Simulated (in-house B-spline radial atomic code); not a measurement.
# Th⁴⁺: excited configurations

Aim: the energies of several excited configurations of Th⁴⁺ above a reference configuration, each from its own self-consistent run.

Method: scalar-relativistic (spin-free one-electron X2C) TPSSh, spin-polarised, spherical density, exact exchange averaged over the configuration, Fermi nucleus, basis-set limit. Code: in-house B-spline radial atomic code version 1.

**1. What is computed**

```
element       : thorium (Z = 90)
charge        : +4
electrons     : 86
configuration : [Xe] 4f14 5d10 6s2 6p6
Hamiltonian   : scalar-relativistic (X2C)
nucleus       : Fermi, rms radius 5.785 fm
```

The outer shells:

[Xe] 4f14 5d10 6s2 6p6
```
[Xe] core
4f [↑↓][↑↓][↑↓][↑↓][↑↓][↑↓][↑↓]
5d [↑↓][↑↓][↑↓][↑↓][↑↓]
6s [↑↓]
6p [↑↓][↑↓][↑↓]
```

Where spins are not typed, each open shell is filled with up spins first.

**2. Reference run**

Settings of the run:

```ini
Z = 90
electrons = 86.0
configuration = [Xe] 4f14 5d10 6s2 6p6
hamiltonian = x2c
method = tpssh
spin_polarised = True
nucleus = fermi
rms_radius = 5.7848
mass_number = 232
atomic_mass = 232.038053606
speed_of_light = 137.035999084
exact_exchange = averaged over the configuration
```

The run is started by

```bash
> python run_scf.py task.json out
```

One command runs all members of the session, one after another, from task.json.

The program writes no log. Results of the run, from its result record (rounded, main fields):

```text
status: converged
scf [iteration, energy, orbital gradient]:
  - [1, -26452.3094505, 0.155]
  - [2, -26452.316778, 0.00238]
  - [3, -26452.3168271, 0.000785]
  - [4, -26452.3168283, 0.000353]
  - [5, -26452.3168286, 2.82e-05]
  - [6, -26452.3168286, 5.22e-06]
  - [7, -26452.3168286, 1.9e-06]
  - [8, -26452.3168286, 6.16e-07]
energy [hartree]: {"total": -26452.3168286, "kinetic": 32034.2140936, "nuclear": -67849.0683749, "coulomb": 9826.52558966, "exact_exchange": -45.7930826453, "xc": -418.195054283}
orbitals [hartree, bohr; up spins, the down spins are equal]:
  - ["name", "occ", "eps", "<r>", "<r^2>", "<1/r>", "r_max"]
  - ["1s up", 1.0, -4028.427, 0.013172, 0.00024979, 135.38, 0.0073853]
  - ["2s up", 1.0, -748.38576, 0.058216, 0.0040883, 32.292, 0.049719]
  - ["2p up", 3.0, -631.35517, 0.054049, 0.0035969, 24.055, 0.041574]
  - ["3s up", 1.0, -188.91339, 0.15202, 0.026607, 11.432, 0.14131]
  - ["3p up", 3.0, -155.98508, 0.15528, 0.028096, 9.2834, 0.1428]
  - ["3d up", 5.0, -124.31141, 0.14216, 0.023636, 8.4263, 0.11704]
  - ["4s up", 1.0, -48.643691, 0.33165, 0.12428, 4.7902, 0.31554]
  - ["4p up", 3.0, -37.779567, 0.35482, 0.14313, 4.0315, 0.33465]
  - ["4d up", 5.0, -25.879728, 0.37063, 0.15823, 3.5818, 0.33939]
  - ["5s up", 1.0, -11.720734, 0.69959, 0.54691, 2.0665, 0.66206]
  - ["5p up", 3.0, -8.3839415, 0.78282, 0.68753, 1.7425, 0.73099]
  - ["4f up", 7.0, -13.433598, 0.3705, 0.16123, 3.2185, 0.29665]
  - ["5d up", 5.0, -4.6072643, 0.92849, 0.97901, 1.4233, 0.83348]
  - ["6s up", 1.0, -2.9141903, 1.5268, 2.5937, 0.8764, 1.4158]
  - ["6p up", 3.0, -2.0569991, 1.8047, 3.6295, 0.71649, 1.6532]
sum_r [bohr^k]: {"-1": 792.025, "1": 44.07251, "2": 47.40882}
```

It took 0.98 s on 1 thread, shared host.

Meta-GGA runs start from a PBE run whose iterations are not counted.

**3. [Xe] 4f14 5d10 6s1 6p6 7s1**

The settings differ from step 2 so:

```diff
@@ -2,3 +2,3 @@
 electrons = 86.0
-configuration = [Xe] 4f14 5d10 6s2 6p6
+configuration = [Xe] 4f14 5d10 6s1 6p6 7s1
 hamiltonian = x2c
```

Main fields:

```text
status: converged
iterations: 8
energy [hartree]: {"total": -26450.4527393, "kinetic": 32031.4979744, "nuclear": -67824.0767533, "coulomb": 9805.71197235, "exact_exchange": -45.741297216, "xc": -417.844635636}
orbitals [hartree, bohr; first row names the columns]:
  - ["name", "occ", "eps", "<r>"]
  - ["1s up", 1.0, -4028.6935, 0.013172]
  - ["1s down", 1.0, -4028.6878, 0.013172]
  - ["2s up", 1.0, -748.64374, 0.058216]
  - ["2s down", 1.0, -748.64076, 0.058216]
  - ["2p up", 3.0, -631.61283, 0.054049]
  - ["2p down", 3.0, -631.61082, 0.054049]
  - ["3s up", 1.0, -189.16922, 0.15202]
  - ["3s down", 1.0, -189.16627, 0.15202]
  - ["3p up", 3.0, -156.24067, 0.15528]
  - ["3p down", 3.0, -156.23853, 0.15528]
  - ["3d up", 5.0, -124.5669, 0.14216]
  - ["3d down", 5.0, -124.56503, 0.14216]
  - ["4s up", 1.0, -48.897798, 0.33164]
  - ["4s down", 1.0, -48.893478, 0.33165]
  - ["4p up", 3.0, -38.033124, 0.35481]
  - ["4p down", 3.0, -38.029662, 0.35479]
  - ["4d up", 5.0, -26.133071, 0.37062]
  - ["4d down", 5.0, -26.129181, 0.37059]
  - ["5s up", 1.0, -11.968473, 0.69931]
  - ["5s down", 1.0, -11.959038, 0.69946]
  - ["5p up", 3.0, -8.6289392, 0.78239]
  - ["5p down", 3.0, -8.6207776, 0.78163]
  - ["4f up", 7.0, -13.686903, 0.37046]
  - ["4f down", 7.0, -13.682688, 0.37041]
  - ["5d up", 5.0, -4.8476784, 0.92628]
  - ["5d down", 5.0, -4.8318292, 0.92378]
  - ["6s up", 1.0, -3.1138631, 1.5065]
  - ["6p up", 3.0, -2.2269297, 1.7721]
  - ["6p down", 3.0, -2.1784192, 1.7752]
  - ["7s up", 1.0, -1.162994, 3.09]
sum_r [bohr^k]: {"-1": 791.7421, "1": 45.38806, "2": 54.46275}
energy_minus_base [hartree]: 1.86408925
```

Wall time 0.79 s (1 thread, shared host).

energy_minus_base is the energy less that of the reference run.

**4. Configuration [Kr] 4d10 4f14 5s2 5p5 5d10 6s2 6p6 6d1**

The settings differ from step 3 so:

```diff
@@ -2,3 +2,3 @@
 electrons = 86.0
-configuration = [Xe] 4f14 5d10 6s1 6p6 7s1
+configuration = [Kr] 4d10 4f14 5s2 5p5 5d10 6s2 6p6 6d1
 hamiltonian = x2c
```

Main fields:

```text
status: converged
iterations: 8
energy [hartree]: {"total": -26444.9971449, "kinetic": 32025.7673517, "nuclear": -67794.7311073, "coulomb": 9787.00409856, "exact_exchange": -45.5901805719, "xc": -417.447307308}
orbitals [hartree, bohr; first row names the columns]:
  - ["name", "occ", "eps", "<r>"]
  - ["1s up", 1.0, -4029.0303, 0.013172]
  - ["1s down", 1.0, -4029.0197, 0.013172]
  - ["2s up", 1.0, -748.94283, 0.058216]
  - ["2s down", 1.0, -748.93701, 0.058216]
  - ["2p up", 3.0, -631.91672, 0.054047]
  - ["2p down", 3.0, -631.9072, 0.054048]
  - ["3s up", 1.0, -189.44887, 0.15202]
  - ["3s down", 1.0, -189.44194, 0.15202]
  - ["3p up", 3.0, -156.52113, 0.15527]
  - ["3p down", 3.0, -156.51266, 0.15527]
  - ["3d up", 5.0, -124.84767, 0.14215]
  - ["3d down", 5.0, -124.83976, 0.14215]
  - ["4s up", 1.0, -49.163146, 0.33159]
  - ["4s down", 1.0, -49.150676, 0.33161]
  - ["4p up", 3.0, -38.29629, 0.35472]
  - ["4p down", 3.0, -38.283887, 0.35476]
  - ["4d up", 5.0, -26.394471, 0.37047]
  - ["4d down", 5.0, -26.382109, 0.37037]
  - ["4f up", 7.0, -13.946969, 0.37009]
  - ["4f down", 7.0, -13.933009, 0.36984]
  - ["5s up", 1.0, -12.174801, 0.69649]
  - ["5s down", 1.0, -12.097226, 0.69647]
  - ["5p up", 3.0, -8.8064898, 0.7769]
  - ["5p down", 2.0, -8.7447968, 0.77831]
  - ["5d up", 5.0, -4.9738363, 0.9133]
  - ["5d down", 5.0, -4.922066, 0.91605]
  - ["6s up", 1.0, -3.102773, 1.495]
  - ["6s down", 1.0, -3.0825247, 1.4912]
  - ["6p up", 3.0, -2.2054805, 1.7564]
  - ["6p down", 3.0, -2.1766074, 1.7516]
  - ["6d up", 1.0, -1.2574848, 2.3349]
sum_r [bohr^k]: {"-1": 791.4239, "1": 45.07152, "2": 51.02689}
energy_minus_base [hartree]: 7.3196837
```

It took 0.87 s on 1 thread, shared host.

**5. Run with [Xe] 4f13 5d10 6s2 6p6 6f1**

The settings differ from step 4 so:

```diff
@@ -2,3 +2,3 @@
 electrons = 86.0
-configuration = [Kr] 4d10 4f14 5s2 5p5 5d10 6s2 6p6 6d1
+configuration = [Xe] 4f13 5d10 6s2 6p6 6f1
 hamiltonian = x2c
```

Main fields:

```text
status: converged
iterations: 9
energy [hartree]: {"total": -26439.0141932, "kinetic": 32023.7666738, "nuclear": -67735.6580849, "coulomb": 9734.72914224, "exact_exchange": -45.448112672, "xc": -416.403811724}
orbitals [hartree, bohr; first row names the columns]:
  - ["name", "occ", "eps", "<r>"]
  - ["1s up", 1.0, -4029.7102, 0.013172]
  - ["1s down", 1.0, -4029.7102, 0.013172]
  - ["2s up", 1.0, -749.74911, 0.05822]
  - ["2s down", 1.0, -749.74804, 0.05822]
  - ["2p up", 3.0, -632.71126, 0.054053]
  - ["2p down", 3.0, -632.71013, 0.054053]
  - ["3s up", 1.0, -190.38868, 0.15203]
  - ["3s down", 1.0, -190.34922, 0.15201]
  - ["3p up", 3.0, -157.45902, 0.15528]
  - ["3p down", 3.0, -157.41488, 0.15525]
  - ["3d up", 5.0, -125.77954, 0.14217]
  - ["3d down", 5.0, -125.74106, 0.14213]
  - ["4s up", 1.0, -49.935801, 0.33078]
  - ["4s down", 1.0, -49.866266, 0.33083]
  - ["4p up", 3.0, -39.027292, 0.3535]
  - ["4p down", 3.0, -38.960288, 0.35359]
  - ["4d up", 5.0, -27.099816, 0.36844]
  - ["4d down", 5.0, -27.029977, 0.36862]
  - ["5s up", 1.0, -12.466706, 0.69153]
  - ["5s down", 1.0, -12.446846, 0.69205]
  - ["5p up", 3.0, -9.054367, 0.77089]
  - ["5p down", 3.0, -9.039667, 0.77147]
  - ["4f up", 7.0, -14.677277, 0.36594]
  - ["4f down", 6.0, -14.608963, 0.36631]
  - ["5d up", 5.0, -5.1792747, 0.9042]
  - ["5d down", 5.0, -5.1683498, 0.90508]
  - ["6s up", 1.0, -3.2461085, 1.4782]
  - ["6s down", 1.0, -3.2405415, 1.4783]
  - ["6p up", 3.0, -2.3266745, 1.7279]
  - ["6p down", 3.0, -2.3210115, 1.727]
  - ["6f up", 1.0, -0.66051023, 3.9671]
sum_r [bohr^k]: {"-1": 790.7692, "1": 46.69749, "2": 61.89623}
energy_minus_base [hartree]: 13.3026353
```

Run time: 0.92 s. Hardware: 1 thread, shared host.

**6. Run with [Xe] 4f13 5d10 6s2 6p6 7p1**

The settings differ from step 5 so:

```diff
@@ -2,3 +2,3 @@
 electrons = 86.0
-configuration = [Xe] 4f13 5d10 6s2 6p6 6f1
+configuration = [Xe] 4f13 5d10 6s2 6p6 7p1
 hamiltonian = x2c
```

Main fields:

```text
status: converged
iterations: 9
energy [hartree]: {"total": -26439.3030317, "kinetic": 32024.155061, "nuclear": -67738.0443541, "coulomb": 9736.46151431, "exact_exchange": -45.4501453073, "xc": -416.42510756}
orbitals [hartree, bohr; first row names the columns]:
  - ["name", "occ", "eps", "<r>"]
  - ["1s up", 1.0, -4029.6846, 0.013172]
  - ["1s down", 1.0, -4029.6841, 0.013172]
  - ["2s up", 1.0, -749.72663, 0.05822]
  - ["2s down", 1.0, -749.72537, 0.05822]
  - ["2p up", 3.0, -632.68863, 0.054053]
  - ["2p down", 3.0, -632.68712, 0.054053]
  - ["3s up", 1.0, -190.36876, 0.15203]
  - ["3s down", 1.0, -190.32944, 0.15201]
  - ["3p up", 3.0, -157.43908, 0.15528]
  - ["3p down", 3.0, -157.39506, 0.15525]
  - ["3d up", 5.0, -125.75952, 0.14217]
  - ["3d down", 5.0, -125.72114, 0.14213]
  - ["4s up", 1.0, -49.915996, 0.33078]
  - ["4s down", 1.0, -49.846265, 0.33083]
  - ["4p up", 3.0, -39.00751, 0.3535]
  - ["4p down", 3.0, -38.940227, 0.35359]
  - ["4d up", 5.0, -27.08003, 0.36845]
  - ["4d down", 5.0, -27.009953, 0.36862]
  - ["5s up", 1.0, -12.447103, 0.69146]
  - ["5s down", 1.0, -12.427445, 0.69204]
  - ["5p up", 3.0, -9.0340763, 0.77083]
  - ["5p down", 3.0, -9.0201816, 0.77143]
  - ["4f up", 7.0, -14.657584, 0.36595]
  - ["4f down", 6.0, -14.589251, 0.36631]
  - ["5d up", 5.0, -5.1585637, 0.90431]
  - ["5d down", 5.0, -5.1484795, 0.90498]
  - ["6s up", 1.0, -3.2285554, 1.4777]
  - ["6s down", 1.0, -3.2198863, 1.4788]
  - ["6p up", 3.0, -2.3088054, 1.7286]
  - ["6p down", 3.0, -2.301283, 1.7286]
  - ["7p up", 1.0, -0.94608525, 3.6346]
sum_r [bohr^k]: {"-1": 790.7957, "1": 46.37136, "2": 58.90666}
energy_minus_base [hartree]: 13.0137969
```

Wall time 0.99 s (1 thread, shared host).

**7. Configuration [Xe] 4f14 5d10 6s2 6p5 7p1**

The settings differ from step 6 so:

```diff
@@ -2,3 +2,3 @@
 electrons = 86.0
-configuration = [Xe] 4f13 5d10 6s2 6p6 7p1
+configuration = [Xe] 4f14 5d10 6s2 6p5 7p1
 hamiltonian = x2c
```

Main fields:

```text
status: converged
iterations: 9
energy [hartree]: {"total": -26451.0840499, "kinetic": 32032.9547372, "nuclear": -67827.7535254, "coulomb": 9807.32746091, "exact_exchange": -45.7221773536, "xc": -417.890545257}
orbitals [hartree, bohr; first row names the columns]:
  - ["name", "occ", "eps", "<r>"]
  - ["1s up", 1.0, -4028.6654, 0.013172]
  - ["1s down", 1.0, -4028.6629, 0.013172]
  - ["2s up", 1.0, -748.61964, 0.058216]
  - ["2s down", 1.0, -748.61874, 0.058216]
  - ["2p up", 3.0, -631.58976, 0.054049]
  - ["2p down", 3.0, -631.58796, 0.054049]
  - ["3s up", 1.0, -189.14515, 0.15202]
  - ["3s down", 1.0, -189.14374, 0.15202]
  - ["3p up", 3.0, -156.21696, 0.15528]
  - ["3p down", 3.0, -156.21522, 0.15528]
  - ["3d up", 5.0, -124.54324, 0.14216]
  - ["3d down", 5.0, -124.5418, 0.14216]
  - ["4s up", 1.0, -48.873805, 0.33165]
  - ["4s down", 1.0, -48.87152, 0.33165]
  - ["4p up", 3.0, -38.00944, 0.35481]
  - ["4p down", 3.0, -38.007023, 0.35481]
  - ["4d up", 5.0, -26.109384, 0.37062]
  - ["4d down", 5.0, -26.106979, 0.3706]
  - ["5s up", 1.0, -11.946689, 0.69938]
  - ["5s down", 1.0, -11.940054, 0.69954]
  - ["5p up", 3.0, -8.6079538, 0.78251]
  - ["5p down", 3.0, -8.6021912, 0.78259]
  - ["4f up", 7.0, -13.663218, 0.37047]
  - ["4f down", 7.0, -13.660569, 0.37044]
  - ["5d up", 5.0, -4.8286062, 0.92748]
  - ["5d down", 5.0, -4.8203786, 0.92573]
  - ["6s up", 1.0, -3.1152884, 1.5112]
  - ["6s down", 1.0, -3.0701182, 1.5079]
  - ["6p up", 3.0, -2.2350727, 1.7714]
  - ["6p down", 2.0, -2.1928853, 1.7731]
  - ["7p up", 1.0, -0.93172314, 3.6911]
sum_r [bohr^k]: {"-1": 791.7887, "1": 45.73996, "2": 57.95073}
energy_minus_base [hartree]: 1.23277871
```

Run time: 0.98 s. Hardware: 1 thread, shared host.

**8. [Kr] 4d9 4f14 5s2 5p6 5d10 6s2 6p6 7f1**

The settings differ from step 7 so:

```diff
@@ -2,3 +2,3 @@
 electrons = 86.0
-configuration = [Xe] 4f14 5d10 6s2 6p5 7p1
+configuration = [Kr] 4d9 4f14 5s2 5p6 5d10 6s2 6p6 7f1
 hamiltonian = x2c
```

Main fields:

```text
status: converged
iterations: 8
energy [hartree]: {"total": -26426.3265008, "kinetic": 32009.654896, "nuclear": -67698.0318141, "coulomb": 9723.48879805, "exact_exchange": -45.3427751656, "xc": -416.095605522}
orbitals [hartree, bohr; first row names the columns]:
  - ["name", "occ", "eps", "<r>"]
  - ["1s up", 1.0, -4030.1344, 0.013172]
  - ["1s down", 1.0, -4030.1342, 0.013172]
  - ["2s up", 1.0, -750.12019, 0.058214]
  - ["2s down", 1.0, -750.08077, 0.058212]
  - ["2p up", 3.0, -633.09216, 0.054046]
  - ["2p down", 3.0, -633.05629, 0.054044]
  - ["3s up", 1.0, -190.47582, 0.15199]
  - ["3s down", 1.0, -190.45976, 0.15198]
  - ["3p up", 3.0, -157.54616, 0.15523]
  - ["3p down", 3.0, -157.52699, 0.15522]
  - ["3d up", 5.0, -125.90296, 0.14209]
  - ["3d down", 5.0, -125.86554, 0.1421]
  - ["4s up", 1.0, -50.033452, 0.33084]
  - ["4s down", 1.0, -49.940147, 0.33086]
  - ["4p up", 3.0, -39.131012, 0.35356]
  - ["4p down", 3.0, -39.034808, 0.35365]
  - ["4d up", 5.0, -27.206769, 0.36851]
  - ["4d down", 4.0, -27.127796, 0.36889]
  - ["4f up", 7.0, -14.752293, 0.36637]
  - ["4f down", 7.0, -14.682267, 0.36658]
  - ["5s up", 1.0, -12.567477, 0.6914]
  - ["5s down", 1.0, -12.550159, 0.69191]
  - ["5p up", 3.0, -9.1538852, 0.7707]
  - ["5p down", 3.0, -9.1414028, 0.77124]
  - ["5d up", 5.0, -5.2771814, 0.90386]
  - ["5d down", 5.0, -5.2675769, 0.90448]
  - ["6s up", 1.0, -3.3403507, 1.4767]
  - ["6s down", 1.0, -3.3358302, 1.4772]
  - ["6p up", 3.0, -2.4187163, 1.7236]
  - ["6p down", 3.0, -2.4146113, 1.724]
  - ["7f up", 1.0, -0.44425142, 6.6966]
sum_r [bohr^k]: {"-1": 790.3527, "1": 49.39967, "2": 94.66844}
energy_minus_base [hartree]: 25.9903278
```

Run time: 0.91 s. Hardware: 1 thread, shared host.

**9. All configurations in order**

| net move | configuration | 2|M_S|+1 | energy above the reference (eV) | largest <r> (bohr) |
| --- | --- | --- | --- | --- |
| 6p → 7p | [Xe] 4f14 5d10 6s2 6p5 7p1 | 3 | 33.546 | 3.69 |
| 6s → 7s | [Xe] 4f14 5d10 6s1 6p6 7s1 | 3 | 50.724 | 3.09 |
| 5p → 6d | [Kr] 4d10 4f14 5s2 5p5 5d10 6s2 6p6 6d1 | 3 | 199.18 | 2.33 |
| 4f → 7p | [Xe] 4f13 5d10 6s2 6p6 7p1 | 3 | 354.12 | 3.63 |
| 4f → 6f | [Xe] 4f13 5d10 6s2 6p6 6f1 | 3 | 361.98 | 3.97 |
| 4d → 7f | [Kr] 4d9 4f14 5s2 5p6 5d10 6s2 6p6 7f1 | 3 | 707.23 | 6.70 |

**Reading.** The lowest of them is 6p → 7p at 33.546 eV and the highest 4d → 7f at 707.23 eV. 4 of them lie more than 60 % above minus the reference's highest level (55.974 eV), in the range where a state can decay by emitting an electron. The reference has 2|M_S|+1 = 1; 6 of the configurations differ from it in spin. These are spherical averages at the typed spins, not spectroscopic levels.
